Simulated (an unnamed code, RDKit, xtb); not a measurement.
**C5H7FOSe: ranking a sample of isomers**

A sample of isomers of C5H7FOSe is drawn. Aim: find which of them has the lowest free energy at 298.15 K, then its properties. The sample is small against all isomers, and the most stable one of this formula need not be in it.

The funnel: GFN2-xTB relaxations, single points with a density functional, relaxations at B3LYP-D3(BJ)/def2-SVP, harmonic vibrations (at GFN2-xTB), and a last energy at a higher level. All values are calculated.

### Step 1. Possible bonding patterns

Isomers were taken from a list of plausible structures; this is a sample, not all of them. That gives 14 candidates.

```
label                      SMILES     spin
 c008       CC[C@@H]1OC=C(F)[Se]1  singlet
 c058  CO[C@@H]1C=C[C@@H](F)[Se]1  singlet
 c175       C[C@H](F)[Se]/C=C/C=O  singlet
 c225         O=[Se@@]1CC=C(F)CC1  singlet
 c314       CO[C@@H]1CC(F)=C[Se]1  singlet
 c635              FCC1=COCC[Se]1  singlet
 c718         F[C@@H]1COC=CC[Se]1  singlet
 c747         C=C[C@H](F)[Se]CC=O  singlet
 c755    CO[C@@H]1[Se]C=C[C@@H]1F  singlet
 c802         F[C@@H]1C=COCC[Se]1  singlet
 c895   C=C1[C@@H](F)O[C@H]1[Se]C  singlet
 c922       CO[C@@H]1C=C(F)[Se]C1  singlet
 c956    C#C[C@@H](F)C[Se@@](C)=O  singlet
 c969  C[C@@H]1C(=O)C[Se][C@@H]1F  singlet
```

Candidates are built by distance geometry, with a force field where one applies, in up to four conformers (letters a to d).

**Question.** With final energies at CCSD(T)/def2-SVP + MP2/def2-TZVPP - MP2/def2-SVP, which structure will this search put lowest in free energy, and by what margin?

| quantity | value |
| --- | --- |
| lowest structure found | C[C@@H]1C(=O)C[Se][C@@H]1F, singlet |
| next finalist | FCC1=COCC[Se]1, singlet, 22.5 kcal/mol higher in G |
| share at equilibrium, among the finalists | 100.0 % |

`C[C@@H]1C(=O)C[Se][C@@H]1F` comes out lowest. The margin of 22.5 kcal/mol over the next finalist is beyond the usual error of the last level; it says nothing of structures that weren't ranked. GFN2-xTB, HF/STO-3G, r2SCAN-D4/def2-SVP, B3LYP-D3(BJ)/def2-SVP, HF/def2-SVP and MP2/def2-SVP already put its bonding pattern lowest among the structures in one piece. One minimum inside the window was never screened. The search is not exhaustive (a finite list of starts, one conformer a finalist), so a lower isomer can't be ruled out. Only 14 drawn patterns were tried, so whole families of isomers are missing, and the result ranks this sample alone. The lowest isomer need not be the one that is made and kept in a bottle, which depends on barriers.

Hardware: 4 threads of Arm Neoverse V1. One program was a development build of the unnamed code.
